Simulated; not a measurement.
# CH6BNSi: rigid scan of one bond length in Python

How does the energy of CH6BNSi change as one bond is stretched? Wanted for CH6BNSi: a rigid scan of one bond length. SMILES: BN1C[SiH2]1.

Program: the Python package of the program. Level of theory: MP2/def2-SVP. These are calculated values, not measurements.

**1. The system**

Bond lengths: B1–N2 1.469 Å, N2–C3 1.425 Å, N2–Si4 1.887 Å, C3–Si4 1.876 Å, B1–H5 1.239 Å, B1–H6 1.197 Å, C3–H7 1.149 Å, C3–H8 1.057 Å, Si4–H9 1.543 Å, Si4–H10 1.394 Å. Angles (14 of 18 angles, heavy atoms first): B1–N2–C3 110.6°, B1–N2–Si4 109.2°, C3–N2–Si4 67.4°, N2–C3–Si4 68.1°, N2–Si4–C3 44.5°, N2–B1–H5 120.1°, N2–B1–H6 126.4°, N2–C3–H7 111.7°, N2–C3–H8 120.0°, Si4–C3–H7 109.1°, Si4–C3–H8 116.8°, N2–Si4–H9 109.5°, N2–Si4–H10 112.5°, C3–Si4–H9 112.4°.

No structure file is read: the coordinates are typed or built in the script.

**2. The code**

The input, ch6bnsi_scan.py:

```python
# -*- coding: utf-8 -*-
import dft
import matplotlib.pyplot as plt
import numpy as np

GEOMETRY = """
B    -1.21510    0.31450   -0.84690
N     0.16320   -0.19250   -0.83200
C     0.35730   -1.08750    0.25940
Si    1.10010    0.60160    0.60020
H    -1.60460    1.02850   -1.78160
H    -2.04330    0.14500    0.00090
H     1.20450   -1.83440    0.05040
H    -0.46440   -1.37620    0.85880
H     0.14500    1.51470    1.39630
H     2.44030    0.83520    0.29760
"""

system = dft.Crystal.molecule()
for line in GEOMETRY.strip().splitlines():
    symbol, *xyz = line.split()
    system = system.atom(symbol, [float(v) for v in xyz])

symbols = [site.symbol for site in system.cartesian_sites]
start = np.array([site.position_ang for site in system.cartesian_sites])
axis = (start[9] - start[3]) / np.linalg.norm(start[9] - start[3])
moving = [9]
lengths, energies = [1.226, 1.282, 1.338, 1.394, 1.449, 1.505, 1.561, 1.645], []
for length in lengths:
    xyz = start.copy()
    xyz[moving] += (length - np.linalg.norm(start[9] - start[3])) * axis
    point = dft.Crystal.molecule()
    for symbol, xyz in zip(symbols, xyz):
        point = point.atom(symbol, xyz.tolist())
    calc = point.calculation()
    calc = calc.basis(gaussian="def2-SVP")
    calc = calc.correlation("mp2")
    r = calc.run(threads=1).report
    energies.append(r["free_energy_ev"])
    print(f"r = {length:6.3f} A  E = {energies[-1]:.5f} eV  <S^2> = {abs(r['mean_field']['state']['spin_squared']):.3f}")

fit = np.polynomial.Polynomial.fit(lengths, np.array(energies) - min(energies), 4).convert()
roots = [r.real for r in fit.deriv().roots() if abs(r.imag) < 1e-9 and fit.deriv(2)(r.real) > 0]
r_e = min(roots, key=lambda r: abs(r - lengths[int(np.argmin(energies))]))
print(f"minimum of the fit at {r_e:.4f} A, force constant {fit.deriv(2)(r_e):.2f} eV/A^2")
plt.figure(figsize=(4.5, 3))
plt.plot(lengths, np.array(energies) - min(energies), "o-")
plt.xlabel("bond length (A)")
plt.ylabel("E - E(min) (eV)")
plt.tight_layout()
plt.savefig("scan.png", dpi=100)
```

**3. The calls as engine input**

The package turns the script's settings into the engine's input (first run):

```yaml
crystal:
  periodic: [false, false, false]
  atoms:
    - { symbol: B, position_ang: [-1.2151, 0.3145, -0.8469] }
    - { symbol: "N", position_ang: [0.1632, -0.1925, -0.832] }
    - { symbol: C, position_ang: [0.3573, -1.0875, 0.2594] }
    - { symbol: Si, position_ang: [1.1001, 0.6016, 0.6002] }
    - { symbol: H, position_ang: [-1.6046, 1.0285, -1.7816] }
    - { symbol: H, position_ang: [-2.0433, 0.145, 0.0009] }
    - { symbol: H, position_ang: [1.2045, -1.8344, 0.0504] }
    - { symbol: H, position_ang: [-0.4644, -1.3762, 0.8588] }
    - { symbol: H, position_ang: [0.145, 1.5147, 1.3963] }
    - { symbol: H, position_ang: [2.279076329893615, 0.8070983365640565, 0.33400224039262205] }
basis:
  gaussian:
    orbitals: def2-SVP
correlation:
  method: mp2
```

**4. Running it**

On the command line:

```bash
$ python ch6bnsi_scan.py
```

What it wrote:

```text
r =  1.226 A  E = -11146.97645 eV  <S^2> = 0.000
r =  1.282 A  E = -11147.36618 eV  <S^2> = 0.000
r =  1.338 A  E = -11147.61852 eV  <S^2> = 0.000
r =  1.394 A  E = -11147.76110 eV  <S^2> = 0.000
r =  1.449 A  E = -11147.81609 eV  <S^2> = 0.000
r =  1.505 A  E = -11147.80368 eV  <S^2> = 0.000
r =  1.561 A  E = -11147.73723 eV  <S^2> = 0.000
r =  1.645 A  E = -11147.56241 eV  <S^2> = 0.000
minimum of the fit at 1.4652 A, force constant 20.33 eV/A^2
```

Wall time 7.5 s (1 thread of Arm Neoverse V2, shared host); peak memory 0.25 GiB.

**5. Inputs of later runs**

The engine's inputs for some of the other runs:

Run 3, against run 1:

```diff
@@ -13 +13 @@
-    - { symbol: H, position_ang: [2.279076329893615, 0.8070983365640565, 0.33400224039262205] }
+    - { symbol: H, position_ang: [2.386780529688138, 0.8258714309320617, 0.3096840111299578] }
```

Run 6, against run 1:

```diff
@@ -13 +13 @@
-    - { symbol: H, position_ang: [2.279076329893615, 0.8070983365640565, 0.33400224039262205] }
+    - { symbol: H, position_ang: [2.5473751847388995, 0.8538634555700694, 0.2734237942829496] }
```

Run 8, against run 1:

```diff
@@ -13 +13 @@
-    - { symbol: H, position_ang: [2.279076329893615, 0.8070983365640565, 0.33400224039262205] }
+    - { symbol: H, position_ang: [2.682005434482053, 0.8773298235300758, 0.2430260077046193] }
```

Lines on the test bed's own set-up are left out of the output.

A comment line of the script is reworded here; the code is as run.

**6. What each run gave**

The 8 runs, in the order started:

| run | distance (Å) | energy from run 5 (eV) | iterations in all | CPU time (s) |
| --- | --- | --- | --- | --- |
| 1 | 1.23 | 0.8396 | 11 | 0.82 |
| 2 | 1.28 | 0.4499 | 11 | 0.82 |
| 3 | 1.34 | 0.1976 | 11 | 0.82 |
| 4 | 1.39 | 0.0550 | 11 | 0.81 |
| 5 | 1.45 | 0.0000 | 11 | 0.8 |
| 6 | 1.50 | 0.0124 | 11 | 0.79 |
| 7 | 1.56 | 0.0789 | 11 | 0.8 |
| 8 | 1.65 | 0.2537 | 11 | 0.8 |

**7. Summary of results**

| quantity | value |
| --- | --- |
| bond length at the fit's minimum | 1.4652 Å |
| runs compared | 8 |
| range of energy | 0.840 eV |
| lowest point, distance (Å) | 1.45 |

In words: The lowest point, at 1.45, lies inside the range. The ends stand 0.84 and 0.254 eV above it. The distance scanned is the script's pair 3, 9. Notes:
- The rest of the molecule is held rigid at a force-field or estimated start geometry, and the basis set is modest; single-reference methods fail as a bond breaks.
- The orbitals are restricted, so S² is zero by construction.
